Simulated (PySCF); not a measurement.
**C2H8BN (BMe2(NH2)) at HF/3-21G**

What is the vertical singlet–triplet gap of C2H8BN (BMe2(NH2)) at HF/3-21G? 

The results are computed with PySCF 2.14.0.

**1. Starting point**

C2H8BN has 12 atoms, charge 0, and is taken as a singlet. As SMILES, `CB(C)N`. The shape is that of a GFN2-xTB optimisation.

Bond lengths: B1–C2 1.589 Å, B1–C6 1.589 Å, B1–N10 1.385 Å, C2–H3 1.088 Å, C2–H4 1.089 Å, C2–H5 1.088 Å, C6–H7 1.088 Å, C6–H8 1.089 Å, C6–H9 1.087 Å, N10–H11 1.006 Å, N10–H12 1.006 Å. Some angles: C2–B1–C6 120.9°, C2–B1–N10 119.7°, C6–B1–N10 119.4°, B1–C2–H3 113.2°, B1–C2–H4 110.5°, B1–C2–H5 111.6°, B1–C6–H7 113.0°, B1–C6–H8 110.1°, B1–C6–H9 112.2°, B1–N10–H11 123.8°.

**2. A single-point energy at HF/3-21G**

Contents of run.py:

```python
# BMe2(NH2)
from pyscf import gto, scf

mol = gto.M(
    atom=[
    ('B', (-0.092700, -0.163590, 0.003480)),
    ('C', (1.494950, -0.179180, 0.058100)),
    ('H', (1.918910, -1.170640, -0.085610)),
    ('H', (1.847800, 0.185630, 1.021340)),
    ('H', (1.928460, 0.476830, -0.693550)),
    ('C', (-0.893300, 1.208630, -0.040140)),
    ('H', (-1.936190, 1.102440, 0.251440)),
    ('H', (-0.885510, 1.614410, -1.050990)),
    ('H', (-0.445630, 1.965860, 0.599020)),
    ('N', (-0.790740, -1.359470, -0.015460)),
    ('H', (-0.350800, -2.264440, -0.006280)),
    ('H', (-1.795250, -1.416480, -0.041350)),
],
    max_memory=1860,
    charge=0,
    basis='3-21g',
    verbose=3,
    spin=0,
)

calc0 = scf.RHF(mol)
calc0.conv_tol = 1e-10
calc0.kernel()
if not calc0.converged:
    calc0 = calc0.newton().run(calc0.mo_coeff, calc0.mo_occ)

e_final = calc0.e_tot
print(f'total energy: {e_final:.8f} hartree')
```

The run is started by

```bash
OMP_NUM_THREADS=1 python run.py
```

The log of the run:

```text
converged SCF energy = -158.720453534331
total energy: -158.72045353 hartree
```

Run time: 0.62 s. Hardware: 1 thread of Arm Neoverse V2, shared host; peak memory 0.11 GiB.

**3. The triplet at the same level**

Contents of calc.py:

```python
from pyscf import gto, scf

mol = gto.Mole()
mol.atom = [
    ('B', (-0.092700, -0.163590, 0.003480)),
    ('C', (1.494950, -0.179180, 0.058100)),
    ('H', (1.918910, -1.170640, -0.085610)),
    ('H', (1.847800, 0.185630, 1.021340)),
    ('H', (1.928460, 0.476830, -0.693550)),
    ('C', (-0.893300, 1.208630, -0.040140)),
    ('H', (-1.936190, 1.102440, 0.251440)),
    ('H', (-0.885510, 1.614410, -1.050990)),
    ('H', (-0.445630, 1.965860, 0.599020)),
    ('N', (-0.790740, -1.359470, -0.015460)),
    ('H', (-0.350800, -2.264440, -0.006280)),
    ('H', (-1.795250, -1.416480, -0.041350)),
]
mol.spin = 2
mol.basis = '3-21g'
mol.max_memory = 1860
mol.charge = 0
mol.verbose = 3
mol.build()

mf = scf.UHF(mol)
mf.conv_tol = 1e-10
mf.kernel()
if not mf.converged:
    mf = mf.newton().run(mf.mo_coeff, mf.mo_occ)

e_tot = mf.e_tot
print('E = %.10f Eh' % e_tot)
```

The run is started by

```bash
OMP_NUM_THREADS=1 python calc.py
```

The log of the run:

```text
WARN: HOMO 0.102964808228742 >= LUMO -0.319613706289725

WARN: HOMO -0.0794517118583866 >= LUMO -0.104062924253271

SCF not converged.
SCF energy = -158.414882870845 after 50 cycles  <S^2> = 2.0118285  2S+1 = 3.0078753
converged SCF energy = -158.414949238951  <S^2> = 2.0109728  2S+1 = 3.0073063
E = -158.4149492390 Eh
```

Run time: 1.6 s. Hardware: 1 thread of Arm Neoverse V2, shared host; peak memory 0.12 GiB.

**4. What came out**

At HF/3-21G:

| quantity | value |
| --- | --- |
| singlet: total energy | -158.72045 Eh |
| singlet: dipole moment | 1.56 D |
| singlet: HOMO energy | -11.32 eV |
| singlet: LUMO energy | 5.83 eV |
| singlet: HOMO–LUMO gap | 17.15 eV |
| triplet: total energy | -158.41495 Eh |
| triplet: dipole moment | 0.87 D |
| triplet: HOMO energy (highest over α and β) | -2.88 eV |
| triplet: LUMO energy (lowest over α and β) | -1.84 eV |
| triplet: ⟨S²⟩ | 2.011 |
| vertical energy of the triplet above the singlet | 8.313 eV |

What this shows: At this shape the triplet lies 8.31 eV (802 kJ/mol) above the singlet. Mulliken charges (singlet) run from -0.96 on C6 to +1.13 on B1.
